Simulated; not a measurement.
**CH5B2Cl: harmonic frequencies at the relaxed geometry**

At which frequencies does CH5B2Cl vibrate? A script is to give harmonic frequencies at the relaxed geometry; the system is CH5B2Cl.

Program: an electronic-structure code, driven from Python. Level of theory: B3LYP/cc-pVDZ. These are calculated values, not measurements.

### 1 The structure

Bond lengths: B1–B2 1.593 Å, B2–C3 1.582 Å, C3–Cl4 1.703 Å, B1–H5 1.220 Å, B1–H6 1.219 Å, B2–H7 1.208 Å, C3–H8 1.099 Å, C3–H9 1.151 Å. Angles: B1–B2–C3 120.2°, B1–B2–H7 119.4°, C3–B2–H7 120.3°, B2–B1–H5 122.8°, B2–B1–H6 123.0°, H5–B1–H6 114.2°, B2–C3–Cl4 111.3°, B2–C3–H8 109.2°, B2–C3–H9 108.9°, Cl4–C3–H8 114.9°, Cl4–C3–H9 108.6°, H8–C3–H9 103.4°.

The script holds or builds the structure itself.

### 2 The code

Input file run_freq.py:

```python
"""Harmonic frequencies of CH5B2Cl at its relaxed geometry."""

import itertools

import dft
from ase.data import atomic_numbers, covalent_radii
import numpy as np

geometry_ang = [
    ("B", (-0.6093, 1.1076, -0.8666)),
    ("B", (0.548, 0.1538, -0.3304)),
    ("C", (0.2615, -0.8584, 0.8512)),
    ("Cl", (-0.7774, -2.1132, 0.3533)),
    ("H", (-0.436, 1.9179, -1.7617)),
    ("H", (-1.7383, 1.1045, -0.4065)),
    ("H", (1.6621, 0.2594, -0.7855)),
    ("H", (-0.0792, -0.2975, 1.7326)),
    ("H", (1.2571, -1.3204, 1.1965)),
]
geometry = dft.Crystal.molecule()
for symbol, xyz in geometry_ang:
    geometry = geometry.atom(symbol, xyz)

base = (
    geometry.calculation()
    .basis(gaussian="cc-pVDZ")
    .functional("b3lyp")
)
symbols = [site.symbol for site in geometry.cartesian_sites]
start = np.array([site.position_ang for site in geometry.cartesian_sites], dtype=float)
summary = base.relax(force_tolerance=0.003, max_steps=100).run().report
end = np.array(summary["positions_ang"])

# pairs closer than 1.2 times the sum of covalent radii, before or after
radius = [covalent_radii[atomic_numbers[s]] for s in symbols]
span = lambda where, i, j: np.linalg.norm(where[i] - where[j])
bonded = [(i, j) for i, j in itertools.combinations(range(len(symbols)), 2) if min(span(start, i, j), span(end, i, j)) < 1.2 * (radius[i] + radius[j])]
print("pair        before    after (A)")
for i, j in bonded:
    print(f"{symbols[i]}{i}-{symbols[j]}{j}".ljust(10), f"{span(start, i, j):8.4f} {span(end, i, j):8.4f}")

# frequencies need a stationary point, so they are taken at the relaxed geometry
minimum = dft.Crystal.molecule()
for symbol, place in zip(symbols, end):
    minimum = minimum.atom(symbol, place.tolist())
vibrating = (
    minimum.calculation()
    .basis(gaussian="cc-pVDZ")  # atom-centred Gaussian functions
    .functional("b3lyp")
    .phonons(temperatures=(200, 600, 100))
)
vib = vibrating.run().report["vibrations"]
sums = vib["harmonic_sums"]
modes = [m["omega_inv_cm"] for m in sums["modes_at_gamma"] if m["rigid_motion"] == "no"]
for number, w in enumerate(modes, start=1):
    print(f"mode {number:2d} {w:9.1f} 1/cm {w / 8065.544 * 1000:8.2f} meV")
print("imaginary modes:", sum(w < 0 for w in modes), " zero-point energy:", round(sums["zero_point_energy_ev"], 4), "eV")
print("T (K)   F_vib (eV)   S_vib (meV/K)   C_vib (meV/K)")
for row in zip(sums["temperatures_k"], sums["vibrational_free_energy_ev"], vib["entropy_ev_per_k"], vib["heat_capacity_ev_per_k"]):
    print(f"{row[0]:6.1f} {row[1]:11.4f} {1000 * row[2]:13.4f} {1000 * row[3]:15.4f}")
```

### 3 What the engine is handed

The engine receives this input (first run):

```yaml
crystal:
  periodic: [false, false, false]
  atoms:
    - { symbol: B, position_ang: [-0.6093, 1.1076, -0.8666] }
    - { symbol: B, position_ang: [0.548, 0.1538, -0.3304] }
    - { symbol: C, position_ang: [0.2615, -0.8584, 0.8512] }
    - { symbol: Cl, position_ang: [-0.7774, -2.1132, 0.3533] }
    - { symbol: H, position_ang: [-0.436, 1.9179, -1.7617] }
    - { symbol: H, position_ang: [-1.7383, 1.1045, -0.4065] }
    - { symbol: H, position_ang: [1.6621, 0.2594, -0.7855] }
    - { symbol: H, position_ang: [-0.0792, -0.2975, 1.7326] }
    - { symbol: H, position_ang: [1.2571, -1.3204, 1.1965] }
basis:
  gaussian:
    orbitals: cc-pVDZ
hamiltonian:
  xc: b3lyp
relax:
  f_tol: 0.003
  max_steps: 100
```

### 4 Launch

Command:

```console
> python run_freq.py
```

The program printed:

```text
pair        before    after (A)
B0-B1        1.5927   1.6535
B0-H4        1.2198   1.2092
B0-H5        1.2192   1.2092
B1-C2        1.5820   1.5648
B1-H6        1.2081   1.2146
C2-Cl3       1.7034   1.8334
C2-H7        1.0989   1.1036
C2-H8        1.1506   1.1035
mode  1      93.1 1/cm    11.55 meV
mode  2     122.7 1/cm    15.21 meV
mode  3     334.6 1/cm    41.49 meV
mode  4     387.0 1/cm    47.98 meV
mode  5     428.9 1/cm    53.18 meV
mode  6     592.1 1/cm    73.41 meV
mode  7     624.4 1/cm    77.41 meV
mode  8     744.4 1/cm    92.30 meV
mode  9     880.5 1/cm   109.17 meV
mode 10     916.8 1/cm   113.67 meV
mode 11     963.7 1/cm   119.48 meV
mode 12    1108.5 1/cm   137.43 meV
mode 13    1112.7 1/cm   137.96 meV
mode 14    1200.1 1/cm   148.80 meV
mode 15    1222.6 1/cm   151.58 meV
mode 16    1367.3 1/cm   169.53 meV
mode 17    2547.3 1/cm   315.82 meV
mode 18    2567.1 1/cm   318.28 meV
mode 19    2628.9 1/cm   325.94 meV
mode 20    3046.4 1/cm   377.70 meV
mode 21    3092.5 1/cm   383.42 meV
imaginary modes: 0  zero-point energy: 1.6107 eV
T (K)   F_vib (eV)   S_vib (meV/K)   C_vib (meV/K)
 200.0      1.5850        0.3066          0.3823
 300.0      1.5446        0.5024          0.5959
 400.0      1.4844        0.7003          0.7824
 500.0      1.4047        0.8915          0.9314
 600.0      1.3065        1.0722          1.0502
```

Run time: 2.7 min. Hardware: 1 thread of AMD EPYC 7B13 (Zen 3), shared host; peak memory 0.25 GiB.

### 5 Inputs of later runs

The engine's inputs for the other runs:

Run 2, against run 1:

```diff
@@ -4,9 +4,9 @@
-    - { symbol: B, position_ang: [-0.6093, 1.1076, -0.8666] }
-    - { symbol: B, position_ang: [0.548, 0.1538, -0.3304] }
-    - { symbol: C, position_ang: [0.2615, -0.8584, 0.8512] }
-    - { symbol: Cl, position_ang: [-0.7774, -2.1132, 0.3533] }
-    - { symbol: H, position_ang: [-0.436, 1.9179, -1.7617] }
-    - { symbol: H, position_ang: [-1.7383, 1.1045, -0.4065] }
-    - { symbol: H, position_ang: [1.6621, 0.2594, -0.7855] }
-    - { symbol: H, position_ang: [-0.0792, -0.2975, 1.7326] }
-    - { symbol: H, position_ang: [1.2571, -1.3204, 1.1965] }
+    - { symbol: B, position_ang: [-0.6312415396608805, 1.0807636095404825, -0.9852062887820552] }
+    - { symbol: B, position_ang: [0.5220957725406461, 0.410288430017439, -0.008303301641832815] }
+    - { symbol: C, position_ang: [0.3628949702089026, -0.9478084797982635, 0.7524852140132299] }
+    - { symbol: Cl, position_ang: [-1.2416443364761411, -1.7952580916748202, 0.49048625214825325] }
+    - { symbol: H, position_ang: [-0.6714575134092174, 0.8560982283691712, -2.172711787285463] }
+    - { symbol: H, position_ang: [-1.4593050828873901, 1.8522119258419776, -0.5592784964809115] }
+    - { symbol: H, position_ang: [1.5875228916428328, 0.9660805909129585, 0.16866193549023273] }
+    - { symbol: H, position_ang: [0.4703971047379494, -0.8060043105602842, 1.8416099847921408] }
+    - { symbol: H, position_ang: [1.1492377333032988, -1.6626719026486612, 0.45515648774640627] }
@@ -18,3 +18,5 @@
-relax:
-  f_tol: 0.003
-  max_steps: 100
+phonons:
+  temperatures:
+    t_min: 200.0
+    t_max: 600.0
+    t_step: 100.0
```

### 6 The runs side by side

The 2 runs, in the order started:

| run | kind of run | energy from run 2 (eV) | SCF cycles in all | CPU time (s) |
| --- | --- | --- | --- | --- |
| 1 | relaxation | 0.0000 | 160 | 58 |
| 2 | phonons | 0.0000 | 338 | 100 |

### 7 Path of the relaxation of run 1

Step by step:

| step | E - E(step 1) (eV) | largest force component (eV/Å) |
| --- | --- | --- |
| 1 | 0.0000 | 4.1288 |
| 2 | -0.4345 | 1.6726 |
| 3 | -0.5235 | 0.5646 |
| 4 | -0.6070 | 0.6606 |
| 5 | -0.6618 | 0.7089 |
| 6 | -0.7309 | 0.6494 |
| 7 | -0.8582 | 0.3606 |
| 8 | -0.9655 | 0.3812 |
| 9 | -1.0130 | 0.6943 |
| 10 | -1.0186 | 0.9846 |
| 11 | -1.0597 | 0.6147 |
| 12 | -1.1394 | 0.1664 |
| 13 | -1.1433 | 0.4188 |
| 14 | -1.1594 | 0.1508 |
| 15 | -1.1636 | 0.0496 |
| 16 | -1.1626 | 0.1888 |
| 17 | -1.1638 | 0.0326 |
| 18 | -1.1640 | 0.0206 |
| 19 | -1.1641 | 0.0246 |
| 20 | -1.1642 | 0.0019 |

Step 1 is the start. Step 16 was tried and not accepted.

Before: Bond lengths: B1–B2 1.593 Å, B2–C3 1.582 Å, C3–Cl4 1.703 Å, B1–H5 1.220 Å, B1–H6 1.219 Å, B2–H7 1.208 Å, C3–H8 1.099 Å, C3–H9 1.151 Å. Angles: B1–B2–C3 120.2°, B1–B2–H7 119.4°, C3–B2–H7 120.3°, B2–B1–H5 122.8°, B2–B1–H6 123.0°, H5–B1–H6 114.2°, B2–C3–Cl4 111.3°, B2–C3–H8 109.2°, B2–C3–H9 108.9°, Cl4–C3–H8 114.9°, Cl4–C3–H9 108.6°, H8–C3–H9 103.4°.

After: Bond lengths: B1–B2 1.654 Å, B2–C3 1.565 Å, C3–Cl4 1.833 Å, B1–H5 1.209 Å, B1–H6 1.209 Å, B2–H7 1.215 Å, C3–H8 1.104 Å, C3–H9 1.104 Å. Angles: B1–B2–C3 124.6°, B1–B2–H7 120.8°, C3–B2–H7 114.6°, B2–B1–H5 121.9°, B2–B1–H6 121.9°, H5–B1–H6 116.2°, B2–C3–Cl4 114.9°, B2–C3–H8 111.0°, B2–C3–H9 111.0°, Cl4–C3–H8 106.6°, Cl4–C3–H9 106.6°, H8–C3–H9 106.2°.

### 8 Harmonic frequencies

Frequencies (cm⁻¹; negative: imaginary): 93, 123, 335, 387, 429, 592, 624, 744, 881, 917, 964, 1108, 1113, 1200, 1223, 1367, 2547, 2567, 2629, 3046, 3093.

### 9 Results

```
                             quantity        value
                        runs compared            2
     moves of the relaxation of run 1           18
               energy gained in run 1     1.164 eV
last largest force component of run 1  0.0019 eV/Å
                    highest frequency    3093 cm⁻¹
                      imaginary modes            0
                    zero-point energy     1.611 eV
```

Run 1: After 18 moves the largest shift is 1.190 Å, of atom 7 (H). So large a move can change the bonding: the results belong to the relaxed structure. All frequencies are real, so the geometry is a minimum. The values are harmonic; measured fundamentals also hold anharmonic shifts, mostly downward for stretches. Caveats:
- The frequencies are harmonic and unscaled, in a modest basis.
- b3lyp holds the VWN-RPA fit, as in Gaussian; the form of ORCA and Turbomole is b3lyp5.
- The result belongs to the one conformer reached from this start, and soft torsions count as harmonic oscillators.
